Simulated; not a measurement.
**CdSeS3: from a guess to a relaxed structure**

Aim: relax a trial structure of CdSeS3 and see where it ends.

Method: DFT PBE, scalar-relativistic, plane waves, PAW.

**1. Starting point**

The structure is cubic, space group Pm-3m (No. 221). The conventional cell has a = 4.899 Å, b = 4.899 Å, c = 4.899 Å, α = 90.00°, β = 90.00°, γ = 90.00°. Cd (site symmetry m-3m) is surrounded by 6 S at 2.45 Å. Se (site symmetry m-3m) has 12 S at 3.46 Å as nearest neighbours. S (site symmetry 4/mmm) has 2 Cd at 2.45 Å as nearest neighbours.

As a file:

```
Cd Se S
1.0
     4.89869    0.00000    0.00000
     0.00000    4.89869    0.00000
     0.00000    0.00000    4.89869
Cd Se S
1 1 3
Cartesian
  2.4493 2.4493 2.4493
  0.0000 0.0000 0.0000
  2.4493 0.0000 2.4493
  0.0000 2.4493 2.4493
  2.4493 2.4493 0.0000
```

A structure generator made this guess: species swapped into a database cell of NaTaO3 (Pm-3m, No. 221), with Se on the Na sites, Cd on the Ta sites and S on the O sites. Its size is a rough estimate.

**2. The guess as it stands, on a coarse mesh**

Input file input.yaml:

```yaml
crystal:
  lattice:
    - [4.89868785, 0.0, 0.0]
    - [0.0, 4.89868785, 0.0]
    - [0.0, 0.0, 4.89868785]
  atoms:
    - { symbol: Cd, position: [0.5, 0.5, 0.5] }
    - { symbol: Se, position: [0.0, 0.0, 0.0] }
    - { symbol: S, position: [0.5, 0.0, 0.5] }
    - { symbol: S, position: [0.0, 0.5, 0.5] }
    - { symbol: S, position: [0.5, 0.5, 0.0] }
basis:
  ecutwfc: 420
kpoints:
  mp_grid: { grid: [4, 4, 4] }
hamiltonian:
  xc: pbe
scf:
  occupations: { method: gaussian, width: 0.1 }
  lower_state_search: "off"
output:
  forces: true
  stress: true
  eigenvalues: true
```

On the command line:

```bash
> dft run input.yaml --threads 1 --pin off --max-ram 2560MiB --backend cpu --events-out ev --progress --plain --runs-dir out
```

Output (excerpt; [...] marks lines left out):

```text
[...]
SCF converged after 8 iterations
Free energy (F): -16424.877040 eV
[...]
E sigma→0 (E₀):  -16424.861833 eV
Entropy (-TS):   -0.030414 eV (-6.083 meV/atom)
Fermi energy:    5.906632 eV
[...]
--- Forces (eV/Å), atoms counted from 1 ---
  atom   1  Cd     0.00000000    -0.00000000     0.00000000
  atom   2  Se    -0.00000000     0.00000000     0.00000000
  atom   3  S     -0.00000000    -0.00000000     0.00000000
  atom   4  S      0.00000000     0.00000000     0.00000000
  atom   5  S     -0.00000000    -0.00000000    -0.00000000
[...]
--- Stress (GPa, compression-positive) ---
        1.198868      -0.000000       0.000000
       -0.000000       1.198868       0.000000
        0.000000       0.000000       1.198868
  P = ⅓ Tr σ = 1.1989 GPa (11.989 kbar)
--- Band table (eV; the first three rows and the last of 10) ---
[...]
```

It took 2.6 s on 1 thread of Arm Neoverse V2, shared host; peak memory 0.37 GiB.

The probe gives pressure 1.2 GPa, largest force 0.00 eV/Å, gap on this mesh none (metal). The relaxation goes to the converged mesh at once.

**3. Full relaxation**

input.yaml, as its differences from that of step 2:

```diff
@@ -14,3 +14,3 @@
 kpoints:
-  mp_grid: { grid: [4, 4, 4] }
+  mp_grid: { grid: [8, 8, 8] }
 hamiltonian:
@@ -19,3 +19,2 @@
   occupations: { method: gaussian, width: 0.1 }
-  lower_state_search: "off"
 output:
@@ -24 +23,6 @@
   eigenvalues: true
+relax:
+  adjacent_minimum: "off"
+  f_tol: 0.01
+  max_steps: 80
+  cell: { stress_tol: 0.05 }
```

On the command line:

```bash
> dft run input.yaml --threads 1 --pin off --max-ram 2560MiB --backend cpu --events-out ev --progress --plain --runs-dir out
```

Output:

```text
Warning: RAYON_NUM_THREADS=1 ignored (pool sized by the plan → 1); use --threads N
Engine: dft, aarch64-unknown-linux-gnu
Pseudopotentials: kind: paw
Pseudopotential: Cd, paw, valence charge 20, recommended cutoff 420 eV (normal), Cd.paw
Pseudopotential: Se, paw, valence charge 16, recommended cutoff 420 eV (normal), Se.paw
Pseudopotential: S, paw, valence charge 6, recommended cutoff 420 eV (normal), S.paw
Functional definition: PBE
  parameter kappa = 0.804
  parameter beta = 0.06672455060314922
  exchange = pbe_x(kappa = kappa, mu = beta*pi^2/3)
  correlation = pbe_c(beta = beta)
Crystal: 5 atoms, lattice volume = 117.555 Å³
Basis set: ecut = 420 eV, 2325 PW (Γ), exchange–correlation on 72×72×72 points (8 copies of the dense FFT grid, shifted against one another)
Bands: 33, of which v1, the nominal top of the filled ones, is band 27 counted from 1 (26 counted from 0)
Symmetry: 48 space group operations
Space group: Pm-3m (ITA 221), of the structure as read, at distance tolerance 4.9e-5 Å
k-points: 35 of 512
Non-local potential: Cd, projectors of the file, l = 0: 3, l = 1: 2, l = 2: 2, l = 3: 1
Non-local potential: Se, projectors of the file, l = 0: 2, l = 1: 2, l = 2: 3, l = 3: 1
Non-local potential: S, projectors of the file, l = 0: 2, l = 1: 2, l = 2: 2
PAW form: soft (Blöchl's): semilocal exchange-correlation on the pseudo side does not see the compensation charge
PAW one-centre angular grid: Cd, 590 points (default); XC on 64 Gauss nodes
PAW one-centre angular grid: Se, 590 points (default); XC on 64 Gauss nodes
PAW one-centre angular grid: S, 110 points (default); XC on 64 Gauss nodes
Initial density: superposition of atomic densities (neutral atoms: chi_scale 0, normalization atom), corrected by the library's trained network
Initial wavefunctions: pseudopotential atomic-orbital guess
Functional: x = pbe(κ = 0.804, μ = 0.2195149727645171), c = pbe(β = 0.06672455060314922)
SCF iter   1: F=—  HF=-16424.897794 eV  |F-HF|=—  |Δ(HF+E_count)|=         —  Δρ=1.03e-3  dr2=2.49e-3  ethr=1.77e-3  ⟨swp⟩=6.7  Hψ=4906  notcnv=0
preconditioner: auto → Kerker (q_TF=auto, 2.397 Å⁻¹)  [metal: Δε(μ)=0.018 eV  Ē_g=9.556 eV  σ=0.100 eV  W_gap=0.10  n_scr=26 (ndim 8)  ℏωp=20.5 eV  f_vac=0.007  D(μ)=4.68/eV (n_scr^D=32)]
SCF iter   2: F=—  HF=-16424.899333 eV  |F-HF|=—  |Δ(HF+E_count)|=   1.54e-3  Δρ=6.33e-4  dr2=1.16e-3  ethr=4.61e-6  ⟨swp⟩=2.2  Hψ=1935  notcnv=0
SCF iter   3: F=—  HF=-16424.899339 eV  |F-HF|=—  |Δ(HF+E_count)|=   5.92e-6  Δρ=1.63e-4  dr2=2.61e-5  ethr=2.15e-6  ⟨swp⟩=2.5  Hψ=1627  notcnv=0
SCF iter   4: F=—  HF=-16424.899702 eV  |F-HF|=—  |Δ(HF+E_count)|=   3.63e-4  Δρ=7.48e-5  dr2=4.44e-6  ethr=4.84e-8  ⟨swp⟩=2.1  Hψ=1810  notcnv=0
SCF iter   5: F=—  HF=-16424.899703 eV  |F-HF|=—  |Δ(HF+E_count)|=   8.97e-7  Δρ=2.55e-5  dr2=1.02e-6  ethr=8.22e-9  ⟨swp⟩=2.0  Hψ=1881  notcnv=0
SCF iter   6: F=—  HF=-16424.899703 eV  |F-HF|=—  |Δ(HF+E_count)|=   3.38e-7  Δρ=9.06e-6  dr2=1.65e-7  ethr=1.89e-9  ⟨swp⟩=2.0  Hψ=1808  notcnv=0
SCF iter   7: F=-16424.899703 eV  HF=-16424.899703 eV  |F-HF|=1.42e-8  |Δ(HF+E_count)|=   8.09e-8  Δρ=5.98e-6  dr2=4.98e-8  ethr=1.85e-10  ⟨swp⟩=6.8  Hψ=4387  notcnv=0
SCF 1 converged in 7 iterations: F = -16424.899703 eV  dr2 = 4.98e-8
relax step   1: F+E_penalty+E_count = -16424.89970312 eV  Δ(F+E_penalty+E_count) = +0.000e0 eV  max|allowed force component| = 7.907e-29 eV/Å  Δτ_max = 0.0000 Å  P = +1.026 GPa  Ω = 117.555 Å³  (7 SCF iters, dr2 threshold 1.00e-7 eV, accepted)
Crystal: 5 atoms, lattice volume = 119.399 Å³
Initial density: handed on by an earlier stage of this run
Initial wavefunctions: those handed on with the density
iter 1 solved again at ethr=1.98e-5 eV; its pass at ethr=3.10e-3 eV (dr2=1.07e-2 eV) is discarded
SCF iter   1: F=—  HF=-16424.907361 eV  |F-HF|=—  |Δ(HF+E_count)|=         —  Δρ=1.65e-3  dr2=1.08e-2  ethr=1.98e-5  ⟨swp⟩=1.0  Hψ=5082  notcnv=0
preconditioner: auto → Kerker (q_TF=auto, 2.390 Å⁻¹)  [metal: Δε(μ)=0.010 eV  Ē_g=9.496 eV  σ=0.100 eV  W_gap=0.05  n_scr=26 (ndim 8)  ℏωp=20.4 eV  f_vac=0.007  D(μ)=4.91/eV (n_scr^D=32)]
SCF iter   2: F=—  HF=-16424.906630 eV  |F-HF|=—  |Δ(HF+E_count)|=   7.31e-4  Δρ=9.17e-4  dr2=3.53e-3  ethr=1.98e-5  ⟨swp⟩=1.0  Hψ=1155  notcnv=0
SCF iter   3: F=—  HF=-16424.906275 eV  |F-HF|=—  |Δ(HF+E_count)|=   3.55e-4  Δρ=1.06e-4  dr2=4.40e-5  ethr=6.54e-6  ⟨swp⟩=1.0  Hψ=1155  notcnv=0
SCF iter   4: F=—  HF=-16424.906645 eV  |F-HF|=—  |Δ(HF+E_count)|=   3.70e-4  Δρ=5.30e-5  dr2=4.98e-6  ethr=8.14e-8  ⟨swp⟩=2.0  Hψ=1816  notcnv=0
SCF iter   5: F=—  HF=-16424.906645 eV  |F-HF|=—  |Δ(HF+E_count)|=   1.08e-7  Δρ=1.73e-5  dr2=5.73e-7  ethr=9.21e-9  ⟨swp⟩=2.0  Hψ=1929  notcnv=0
SCF iter   6: F=-16424.906645 eV  HF=-16424.906645 eV  |F-HF|=5.07e-8  |Δ(HF+E_count)|=   4.43e-8  Δρ=9.22e-6  dr2=1.26e-7  ethr=9.26e-10  ⟨swp⟩=5.3  Hψ=4195  notcnv=0
SCF 2 converged in 6 iterations: F = -16424.906645 eV  dr2 = 1.26e-7
relax step   2: F+E_penalty+E_count = -16424.90664538 eV  Δ(F+E_penalty+E_count) = -6.942e-3 eV  max|allowed force component| = 9.829e-29 eV/Å  Δτ_max = 0.0000 Å  P = +0.228 GPa  Ω = 119.399 Å³  energy of the carried Pulay correction = -2.070e-4 eV  (6 SCF iters, dr2 threshold 5.00e-7 eV, accepted)
Crystal: 5 atoms, lattice volume = 119.937 Å³
iter 1 solved again at ethr=1.67e-6 eV; its pass at ethr=3.10e-3 eV (dr2=9.04e-4 eV) is discarded
SCF iter   1: F=—  HF=-16424.906670 eV  |F-HF|=—  |Δ(HF+E_count)|=         —  Δρ=4.72e-4  dr2=8.94e-4  ethr=1.67e-6  ⟨swp⟩=2.0  Hψ=4900  notcnv=0
preconditioner: auto → Kerker (q_TF=auto, 2.389 Å⁻¹)  [metal: Δε(μ)=0.014 eV  Ē_g=9.479 eV  σ=0.100 eV  W_gap=0.08  n_scr=26 (ndim 8)  ℏωp=20.3 eV  f_vac=0.008  D(μ)=4.90/eV (n_scr^D=32)]
SCF iter   2: F=—  HF=-16424.906616 eV  |F-HF|=—  |Δ(HF+E_count)|=   5.35e-5  Δρ=2.61e-4  dr2=2.91e-4  ethr=1.66e-6  ⟨swp⟩=1.0  Hψ=1155  notcnv=0
SCF iter   3: F=—  HF=-16424.906583 eV  |F-HF|=—  |Δ(HF+E_count)|=   3.28e-5  Δρ=3.25e-5  dr2=4.45e-6  ethr=5.39e-7  ⟨swp⟩=1.0  Hψ=1155  notcnv=0
SCF iter   4: F=—  HF=-16424.906983 eV  |F-HF|=—  |Δ(HF+E_count)|=   4.00e-4  Δρ=1.64e-5  dr2=5.66e-7  ethr=8.24e-9  ⟨swp⟩=2.1  Hψ=1807  notcnv=0
iter 5 did not close the SCF: its close was put off for the readings that it lacked (scf_convergence_deferred on its scf_iter line)
SCF iter   5: F=-16424.906983 eV  HF=-16424.906983 eV  |F-HF|=1.48e-8  |Δ(HF+E_count)|=   2.36e-8  Δρ=6.19e-6  dr2=8.16e-8  ethr=1.05e-9  ⟨swp⟩=2.0  Hψ=1927  notcnv=0
SCF iter   6: F=-16424.906983 eV  HF=-16424.906983 eV  |F-HF|=1.26e-9  |Δ(HF+E_count)|=   5.58e-9  Δρ=2.38e-6  dr2=8.83e-9  ethr=1.51e-10  ⟨swp⟩=2.1  Hψ=4349  notcnv=0
SCF 3 converged in 6 iterations: F = -16424.906983 eV  dr2 = 8.83e-9
relax step   3: F+E_penalty+E_count = -16424.90698292 eV  Δ(F+E_penalty+E_count) = -3.375e-4 eV  max|allowed force component| = 1.885e-28 eV/Å  Δτ_max = 0.0000 Å  P = +0.009 GPa  Ω = 119.937 Å³  energy of the carried Pulay correction = -2.667e-4 eV  (6 SCF iters, dr2 threshold 1.30e-7 eV, accepted)
Initial wavefunctions: pseudopotential atomic-orbital guess (no wavefunctions were taken with the density)
iter 1 solved again at ethr=2.04e-7 eV; its pass at ethr=3.10e-3 eV (dr2=1.10e-4 eV) is discarded
SCF iter   1: F=—  HF=-16424.905259 eV  |F-HF|=—  |Δ(HF+E_count)|=         —  Δρ=2.85e-4  dr2=2.31e-6  ethr=2.04e-7  ⟨swp⟩=3.0  Hψ=7748  notcnv=0
preconditioner: auto → Kerker (q_TF=auto, 2.389 Å⁻¹)  [metal: Δε(μ)=0.013 eV  Ē_g=9.467 eV  σ=0.100 eV  W_gap=0.08  n_scr=26 (ndim 8)  ℏωp=20.3 eV  f_vac=0.008  D(μ)=4.89/eV (n_scr^D=32)]
SCF iter   2: F=—  HF=-16424.906843 eV  |F-HF|=—  |Δ(HF+E_count)|=   1.58e-3  Δρ=1.44e-4  dr2=5.58e-7  ethr=4.27e-9  ⟨swp⟩=2.2  Hψ=1785  notcnv=0
SCF iter   3: F=—  HF=-16424.907250 eV  |F-HF|=—  |Δ(HF+E_count)|=   4.08e-4  Δρ=1.09e-5  dr2=7.06e-9  ethr=1.03e-9  ⟨swp⟩=2.0  Hψ=1741  notcnv=0
SCF iter   4: F=—  HF=-16424.907252 eV  |F-HF|=—  |Δ(HF+E_count)|=   2.26e-6  Δρ=8.35e-7  dr2=1.66e-9  ethr=1.31e-11  ⟨swp⟩=2.0  Hψ=2004  notcnv=0
SCF iter   5: F=—  HF=-16424.907252 eV  |F-HF|=—  |Δ(HF+E_count)|=   1.48e-9  Δρ=4.24e-7  dr2=4.43e-10  ethr=3.08e-12  ⟨swp⟩=2.0  Hψ=1826  notcnv=0
SCF iter   6: F=—  HF=-16424.907252 eV  |F-HF|=—  |Δ(HF+E_count)|=  3.49e-10  Δρ=2.00e-7  dr2=9.58e-11  ethr=1.00e-12  ⟨swp⟩=2.7  Hψ=1961  notcnv=0
SCF iter   7: F=-16424.907252 eV  HF=-16424.907252 eV  |F-HF|=1.09e-11  |Δ(HF+E_count)|=  1.06e-10  Δρ=8.19e-8  dr2=9.21e-12  ethr=1.00e-12  ⟨swp⟩=4.3  Hψ=3921  notcnv=0
SCF 4 converged in 7 iterations: F = -16424.907252 eV  dr2 = 9.21e-12
relax step   4: F+E_penalty+E_count = -16424.90725239 eV  Δ(F+E_penalty+E_count) = -2.695e-4 eV  max|allowed force component| = 5.490e-29 eV/Å  Δτ_max = 0.0000 Å  P = +0.008 GPa  Ω = 119.937 Å³  stress off target by 8.19e-3 GPa  SCF on the basis re-selected at this cell (its energy is not comparable with the rows above)  (7 SCF iters)
basis re-selected at this cell: Δ(F+E_penalty+E_count) = -2.695e-4 eV, ΔP = -0.001 GPa vs the last step (what re-selecting the basis moved, of the pressure what is left beyond the Pulay correction that the steps carried, after the strain that the cell walked since its last selection, with what the two solves' SCF thresholds leave and, on support functions, any second-order correction that the steps lacked; it is no measure of the basis error at this ecutwfc). This SCF's stress stands 8.19e-3 GPa from its target on what of the cell is left free (relax.cell.stress_tol is 5.00e-2 GPa) and its largest allowed force component is 5.49e-29 eV/Å (relax.f_tol is 1.00e-2 eV/Å): within both
SCF converged after 7 iterations
Free energy (F): -16424.907252 eV
Harris-Foulkes:  -16424.907252 eV  (|F-HF|=1.09e-11)
Internal energy: -16424.882824 eV  (E = F + TS)
E sigma→0 (E₀):  -16424.895038 eV
Entropy (-TS):   -0.024428 eV (-4.886 meV/atom)
Fermi energy:    5.696248 eV
--- Per-component energies (eV) ---
  E_band       = -966.798925
  E_kinetic    = 930.111296
  E_local      = -7151.141021  (includes V_loc(G=0)·N_el)
  E_nonlocal   = -473.858310
  E_hartree    = 3318.051246
  E_xc         = -564.497069
  E_vxc        = -571.814292  (∫ρ·V_xc dr)
  E_paw        = -7795.122201  (= ΣΔE_a)
  E_vpaw       = -336.198539  (= ΣTr[D̂ρ^β])
  E_aug_tail   = -0.000553  (compensation charges beyond the density's cutoff)
  E_ewald      = -4688.426211
  E_smearing   = -0.024428  (= −TS)
  E_closure    = 0.000000  (closes the sum)
  Σ components = -16424.907252   (vs F -16424.907252, Δ=0.00e0)
--- Forces (eV/Å), atoms counted from 1 ---
  atom   1  Cd    -0.00000000    -0.00000000    -0.00000000
  atom   2  Se     0.00000000    -0.00000000     0.00000000
  atom   3  S      0.00000000    -0.00000000    -0.00000000
  atom   4  S     -0.00000000     0.00000000    -0.00000000
  atom   5  S     -0.00000000     0.00000000     0.00000000
  max |Σ_I F_I| component: 6.21e-29 eV/Å
--- Stress (GPa, compression-positive) ---
        0.008187      -0.000000      -0.000000
       -0.000000       0.008187      -0.000000
       -0.000000      -0.000000       0.008187
  P = ⅓ Tr σ = 0.0082 GPa (0.082 kbar)
--- Band table (eV; the first three rows and the last of 35) ---
  k-point 0: bands = ["-96.4287", "-57.4913", "-57.4913", "-57.4913", "-42.3453", "-42.3453", "-42.3448", "-42.3448", "-42.3448", "-7.5492", "-6.1947", "-6.1947", "-5.7976", "-2.3542", "-2.3542", "-2.3542", "-1.3961", "-1.3961", "1.6838", "1.6838", "1.6838", "4.3518", "4.3518", "4.3518", "5.0078", "5.0078", "5.0078", "6.5871", "6.5871", "6.5871", "7.5605", "12.0241", "12.0241"]
  k-point 1: bands = ["-96.4287", "-57.4913", "-57.4913", "-57.4913", "-42.3453", "-42.3453", "-42.3448", "-42.3448", "-42.3448", "-7.4912", "-6.1924", "-6.1897", "-5.8136", "-2.3632", "-2.3632", "-2.3540", "-1.6691", "-1.3950", "1.7474", "1.7474", "1.9540", "4.2421", "4.3090", "4.3090", "4.9448", "4.9890", "4.9890", "6.3474", "6.5155", "6.5155", "7.9743", "12.2292", "12.2649"]
  k-point 2: bands = ["-96.4287", "-57.4913", "-57.4913", "-57.4913", "-42.3453", "-42.3453", "-42.3448", "-42.3448", "-42.3448", "-7.3273", "-6.2532", "-6.1869", "-5.7860", "-2.3845", "-2.3845", "-2.3534", "-2.2360", "-1.3923", "1.9192", "1.9192", "2.5337", "4.0527", "4.1357", "4.1357", "4.8010", "5.0133", "5.0133", "5.7927", "6.3353", "6.3353", "8.9992", "12.8026", "12.9125"]
  k-point 34: bands = ["-96.4287", "-57.4913", "-57.4913", "-57.4913", "-42.3453", "-42.3453", "-42.3448", "-42.3448", "-42.3448", "-6.1726", "-5.9778", "-5.9778", "-5.9778", "-3.1445", "-3.1445", "-2.4898", "-2.4898", "-2.4898", "-0.8270", "2.3897", "2.3897", "2.3897", "6.1094", "6.1094", "6.1094", "6.5140", "6.5140", "6.5140", "6.6446", "6.6446", "11.5506", "11.5506", "11.5506"]
--- Relaxed structure (3 steps of the walk, 3 accepted, 1 SCFs on fresh bases) ---
  F+E_penalty+E_count = -16424.90725239 eV   max|allowed force component| = 5.490e-29 eV/Å   (the final SCF, on the basis selected at the relaxed cell)
  cell:  # Å, volume = 119.9367 Å³
    - [4.931557091528858, -1.2197556314452495e-33, 0.0]
    - [-1.2197556314452495e-33, 4.931557091528858, 6.419766481290786e-35]
    - [0.0, 6.419766481290786e-35, 4.931557091528858]
  atoms:
    - { symbol: Cd, position: [0.49999999999999994, 0.49999999999999994, 0.49999999999999994] }
    - { symbol: Se, position: [1.1958379659719729e-35, 6.8596869623242695e-37, 4.607252437491555e-37] }
    - { symbol: S, position: [0.49999999999999994, -8.190671003206066e-38, 0.49999999999999994] }
    - { symbol: S, position: [-6.880163638809605e-36, 0.49999999999999994, 0.49999999999999994] }
    - { symbol: S, position: [0.49999999999999994, 0.49999999999999994, -4.607252437062471e-37] }
```

It took 32 s on 1 thread of Arm Neoverse V2, shared host; peak memory 0.44 GiB.

Relaxation path:

```
step  energy from step 1 (eV/cell)  largest force component (eV/Å)  pressure (GPa)  volume (Å³)
   1                        0.0000                          0.0000            1.03       117.55
   2                       -0.0069                          0.0000            0.23       119.40
   3                       -0.0073                          0.0000            0.01       119.94
   4                       -0.0075                          0.0000            0.01       119.94
```

Step 1 is the start. Step 4 repeats the geometry before it on a plane-wave basis chosen anew for that cell, so its energy need not be comparable with the rows above.

|  | before | after | change |
| --- | --- | --- | --- |
| a (Å) | 4.899 | 4.932 | +0.7 % |
| b (Å) | 4.899 | 4.932 | +0.7 % |
| c (Å) | 4.899 | 4.932 | +0.7 % |
| volume (Å³/atom) | 23.51 | 23.99 | +2.0 % |
| shortest distance (Å) | 2.449 | 2.466 | +0.7 % |
| space group (0.01 Å) | Pm-3m | Pm-3m | same |

Forces and stress were held to the start's 48 operations: a distortion of lower symmetry was not tested.

**4. Results**

```
                              quantity                                                                      value
symmetry at the end (tolerance 0.05 Å)                                                space group Pm-3m (No. 221)
                     conventional cell  a = 4.932 Å, b = 4.932 Å, c = 4.932 Å, α = 90.00°, β = 90.00°, γ = 90.00°
                                volume                                                              23.99 Å³/atom
              energy over the elements                                                              +0.96 eV/atom
                       gap on the mesh                                                               none (metal)
```

The space group Pm-3m (No. 221) is kept, and the volume per atom grows by 2.0 % from the first guess. The formation energy is positive, so the separate elements lie lower. No finished test with a distortion of lower symmetry is shown, so the end may be a saddle point. The final runs have no spin polarisation, so no magnetic state was tried and one may lie lower.
